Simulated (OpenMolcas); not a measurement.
# Pt⁵⁺ among point charges: CASSCF and CASPT2 levels and susceptibility, part 2 of 2

How does a field of 5 point charges split the states of Pt⁵⁺, and what χT follows?

OpenMolcas 26.06; ANO-RCC-VDZP, DKH2, active space 5 electrons in 5 orbitals (5d), orbitals: per spin and parity. Surroundings: 5 point charges of -1.3 e arranged as a square pyramid (C4v), 2.2 Å from the ion, with the axial distance 2.530 Å. Earlier steps stand in the parts before.

## 7. CASPT2: IPEA 0.25, imaginary shift 0.1 (closed shells correlated: 4f 5s 5p)

The input, a.inp:

```
>>> COPY JOB001 $Project.JobIph
&CASPT2
Multistate=1 1
Frozen=23
IPEA=0.25
Imaginary=0.1
MaxIter=60
WThr=0.0 0.3 0.05
PrWF=0.5
NoMix
>>> COPY JOB002 $Project.JobIph
&CASPT2
Multistate=24 1 2 3 4 5 6 7 8 9 10 11 12 13 14 15 16 17 18 19 20 21 22
23 24
NoMult
Frozen=23
IPEA=0.25
Imaginary=0.1
MaxIter=60
WThr=0.0 0.3 0.05
PrWF=0.5
NoMix
>>> COPY JOB003 $Project.JobIph
&CASPT2
Multistate=75 1 2 3 4 5 6 7 8 9 10 11 12 13 14 15 16 17 18 19 20 21 22
23 24 25 26 27 28 29 30 31 32 33 34 35 36 37 38 39 40 41 42 43 44 45 46
47 48 49 50 51 52 53 54 55 56 57 58 59 60 61 62 63 64 65 66 67 68 69 70
71 72 73 74 75
NoMult
Frozen=23
IPEA=0.25
Imaginary=0.1
MaxIter=60
WThr=0.0 0.3 0.05
PrWF=0.5
NoMix
```

The log of the run:

```text
Orbital specifications:
      -----------------------

      Symmetry species                           1
                                                 a
      Frozen orbitals                           23
      Inactive orbitals                         11
      Active orbitals                            5
      Secondary orbitals                        20
      Deleted orbitals                           0
      Number of basis functions                 59
Type of calculation                        SS-CASPT2
      Fock operator                              state-specific
      IPEA shift                                 0.25
      Real shift                                 0.00
      Imaginary shift                            0.10
      The input orbitals will be transformed to quasi-canonical
Reference energy:      -18397.9267023036
      E2 (Non-variational):      -0.2259192841
      Shift correction:          -0.0000727870
      E2 (Variational):          -0.2259920711
      Total energy:          -18398.1526943747
      Residual norm:              0.0000000584
      Reference weight:           0.96281
      Contributions to the CASPT2 correlation energy
      Active & Virtual Only:         -0.0366666810
      One Inactive Excited:          -0.1025045893
      Two Inactive Excited:          -0.0867480138
::    CASPT2 Root  1     Total energy: -18398.15269437
Orbital specifications:
      -----------------------

      Symmetry species                           1
                                                 a
      Frozen orbitals                           23
      Inactive orbitals                         11
      Active orbitals                            5
      Secondary orbitals                        20
      Deleted orbitals                           0
      Number of basis functions                 59
Type of calculation                        SS-CASPT2
      Fock operator                              state-specific
      IPEA shift                                 0.25
      Real shift                                 0.00
      Imaginary shift                            0.10
      The input orbitals will be transformed to quasi-canonical
Reference energy:      -18397.7992535067
      E2 (Non-variational):      -0.2336371379
      Shift correction:          -0.0000828349
      E2 (Variational):          -0.2337199728
      Total energy:          -18398.0329734796
      Residual norm:              0.0000006732
      Reference weight:           0.96086
      Contributions to the CASPT2 correlation energy
      Active & Virtual Only:         -0.0402979509
      One Inactive Excited:          -0.1047479625
      Two Inactive Excited:          -0.0885912245
Reference energy:      -18397.7992535067
      E2 (Non-variational):      -0.2336371435
      Shift correction:          -0.0000828350
      E2 (Variational):          -0.2337199786
      Total energy:          -18398.0329734853
      Residual norm:              0.0000006732
      Reference weight:           0.96086
      Contributions to the CASPT2 correlation energy
      Active & Virtual Only:         -0.0402979582
      One Inactive Excited:          -0.1047479623
      Two Inactive Excited:          -0.0885912231
::    CASPT2 Root  1     Total energy: -18398.03297348
::    CASPT2 Root  2     Total energy: -18398.03297349
::    CASPT2 Root  3     Total energy: -18398.02920644
::    CASPT2 Root  4     Total energy: -18398.02977252
::    CASPT2 Root  5     Total energy: -18398.02576781
::    CASPT2 Root  6     Total energy: -18398.02536201
::    CASPT2 Root  7     Total energy: -18398.02536201
::    CASPT2 Root  8     Total energy: -18398.02403247
::    CASPT2 Root  9     Total energy: -18398.02309723
::    CASPT2 Root 10     Total energy: -18398.01667310
::    CASPT2 Root 11     Total energy: -18398.01667309
::    CASPT2 Root 12     Total energy: -18398.00475291
::    CASPT2 Root 13     Total energy: -18397.99880335
::    CASPT2 Root 14     Total energy: -18398.00016708
::    CASPT2 Root 15     Total energy: -18398.00068518
::    CASPT2 Root 16     Total energy: -18397.99106269
::    CASPT2 Root 17     Total energy: -18397.99106269
::    CASPT2 Root 18     Total energy: -18397.94220699
::    CASPT2 Root 19     Total energy: -18397.93838955
::    CASPT2 Root 20     Total energy: -18397.93838955
::    CASPT2 Root 21     Total energy: -18397.93606691
::    CASPT2 Root 22     Total energy: -18397.92906100
::    CASPT2 Root 23     Total energy: -18397.92906101
::    CASPT2 Root 24     Total energy: -18397.92431727
Orbital specifications:
      -----------------------

      Symmetry species                           1
                                                 a
      Frozen orbitals                           23
      Inactive orbitals                         11
      Active orbitals                            5
      Secondary orbitals                        20
      Deleted orbitals                           0
      Number of basis functions                 59
Type of calculation                        SS-CASPT2
      Fock operator                              state-specific
      IPEA shift                                 0.25
      Real shift                                 0.00
      Imaginary shift                            0.10
      The input orbitals will be transformed to quasi-canonical
Reference energy:      -18397.7392034042
      E2 (Non-variational):      -0.2332926700
      Shift correction:          -0.0000786135
      E2 (Variational):          -0.2333712834
      Total energy:          -18397.9725746877
      Residual norm:              0.0000003751
      Reference weight:           0.96122
      Contributions to the CASPT2 correlation energy
      Active & Virtual Only:         -0.0381643297
      One Inactive Excited:          -0.1093645044
      Two Inactive Excited:          -0.0857638359
Reference energy:      -18397.7377929430
      E2 (Non-variational):      -0.2336504725
      Shift correction:          -0.0000789604
      E2 (Variational):          -0.2337294329
      Total energy:          -18397.9715223759
      Residual norm:              0.0000003945
      Reference weight:           0.96107
      Contributions to the CASPT2 correlation energy
      Active & Virtual Only:         -0.0378605971
      One Inactive Excited:          -0.1105404655
      Two Inactive Excited:          -0.0852494099
::    CASPT2 Root  1     Total energy: -18397.97257469
::    CASPT2 Root  2     Total energy: -18397.97152238
::    CASPT2 Root  3     Total energy: -18397.97152238
::    CASPT2 Root  4     Total energy: -18397.96898514
::    CASPT2 Root  5     Total energy: -18397.96865656
::    CASPT2 Root  6     Total energy: -18397.96794181
::    CASPT2 Root  7     Total energy: -18397.96750372
::    CASPT2 Root  8     Total energy: -18397.96750372
::    CASPT2 Root  9     Total energy: -18397.96797417
::    CASPT2 Root 10     Total energy: -18397.96561972
::    CASPT2 Root 11     Total energy: -18397.96551323
::    CASPT2 Root 12     Total energy: -18397.96551323
::    CASPT2 Root 13     Total energy: -18397.96526582
::    CASPT2 Root 14     Total energy: -18397.96101095
::    CASPT2 Root 15     Total energy: -18397.95759161
::    CASPT2 Root 16     Total energy: -18397.95759160
::    CASPT2 Root 17     Total energy: -18397.95190399
::    CASPT2 Root 18     Total energy: -18397.95106662
::    CASPT2 Root 19     Total energy: -18397.94915852
::    CASPT2 Root 20     Total energy: -18397.94822917
::    CASPT2 Root 21     Total energy: -18397.94822917
::    CASPT2 Root 22     Total energy: -18397.94717807
::    CASPT2 Root 23     Total energy: -18397.94717807
::    CASPT2 Root 24     Total energy: -18397.94377019
::    CASPT2 Root 25     Total energy: -18397.93876947
::    CASPT2 Root 26     Total energy: -18397.93876947
::    CASPT2 Root 27     Total energy: -18397.93935300
::    CASPT2 Root 28     Total energy: -18397.93622644
::    CASPT2 Root 29     Total energy: -18397.93632088
::    CASPT2 Root 30     Total energy: -18397.93481025
```

This run took 20 s in all on 1 thread, shared host.

SS-CASPT2: lowest energy less the reference's lowest, -0.2260 hartree; reference weights 0.954 to 0.963.

Spin-free states:

```tsv
state	degeneracy	E (cm-1)	free-ion L (%)
sextet	1	0	S (100)
quartet	2	26276	G (84)
quartet	1	26978	G (91)
quartet	1	27102	G (85)
quartet	1	27857	G (98)
quartet	2	27946	G (93)
quartet	1	28238	G (100)
quartet	1	28443	G (100)
quartet	2	29853	D (44)
quartet	1	32469	D (87)
quartet	1	33362	D (94)
quartet	1	33476	D (100)
quartet	1	33775	P (85)
quartet	2	35474	P (49)
doublet	1	39532	I (82)
doublet	2	39763	I (87)
doublet	1	40320	I (90)
doublet	1	40392	I (93)
doublet	1	40541	I (91)
doublet	1	40548	I (93)
doublet	2	40645	I (94)
doublet	1	41058	I (97)
doublet	2	41082	I (96)
doublet	1	41136	I (97)
```

With spin-orbit coupling:

```tsv
E (cm-1)	Degeneracy	2S+1	g
0	2	6	1.90 5.68 5.68
140	2	6	1.03 1.03 5.47
490	2	6	1.04 1.04 9.35
17760	2	4	1.09 3.43 3.43
18240	2	4	1.23 1.23 2.36
21900	2	4	1.18 1.18 4.19
23880	2	4	1.43 3.84 3.84
25260	2	4	1.25 3.55 3.55
25980	2	4	2.94 3.25 3.25
26990	2	4	0.30 0.30 1.99
27420	2	4	1.71 1.71 2.53
27750	2	4	0.74 0.74 4.08
28130	2	4	1.08 1.08 3.82
28180	2	4	1.61 1.61 6.81
28360	2	4	2.57 2.57 3.48
28390	2	4	0.42 0.76 0.76
28600	2	4	0.35 0.35 3.57
29050	2	4	1.20 3.75 3.75
29630	2	4	0.11 0.11 8.91
30120	2	4	1.46 4.70 4.70
30440	2	4	1.38 1.38 4.83
30720	2	4	1.78 1.78 6.38
31090	2	4	0.79 0.79 8.48
31130	2	4	0.69 0.69 3.17
```

Powder χT (cm³ K/mol): 2.17 at 2 K, 2.22 at 5 K, 2.30 at 10 K, 2.48 at 20 K, 2.95 at 50 K, 3.39 at 100 K, 3.58 at 150 K, 3.68 at 200 K, 3.75 at 250 K, 3.79 at 300 K.

## 8. The methods side by side

A. CASSCF
B. SS-CASPT2, IPEA 0.25, imaginary shift 0.1 (closed shells correlated: 4f 5s 5p)

```tsv
method	ground state	first gap with spin-orbit (cm-1)	χT at 300 K
A	sextet	139.0	3.88
B	sextet	144.6	3.79
```

## 9. Summary of results

The summary covers parts 1 to 2.

| quantity | value |
| --- | --- |
| method | SS-CASPT2, IPEA 0.25, imaginary shift 0.1 (closed shells correlated: 4f 5s 5p) |
| spin-free ground state | sextet, 1-fold in its orbital part |
| lowest level | 2-fold, g = 1.90, 5.68, 5.68 |
| next level | 144.6 cm⁻¹ |
| χT at 300 K | 3.79 cm³ K/mol |
| effective moment at 300 K | 5.51 μB |

Cost by method:

```tsv
method	time of its own steps	time with the reference
A. CASSCF	25 s	25 s
B. SS-CASPT2, IPEA 0.25, imaginary shift 0.1, +4f 5s 5p	20 s	45 s
```

Times are of one thread on a shared host.

**Reading.** The spin-free ground state (sextet) comes to 100 % from free-ion S terms and keeps the highest spin of the shell. χT at 300 K is 3.79, against 4.39 cm³ K/mol for the spin alone, so spin-orbit coupling lowers it. An active space of the d shell alone favours high spin; real ions in strong fields can be low spin. The field of point charges can differ much from that of real complexes. With metal d orbitals alone active, the gaps between spin states are rough; where two lie within a few thousand cm-1, their order is open. Point charges carry no covalency, so the field is a model and not that of real ligands.
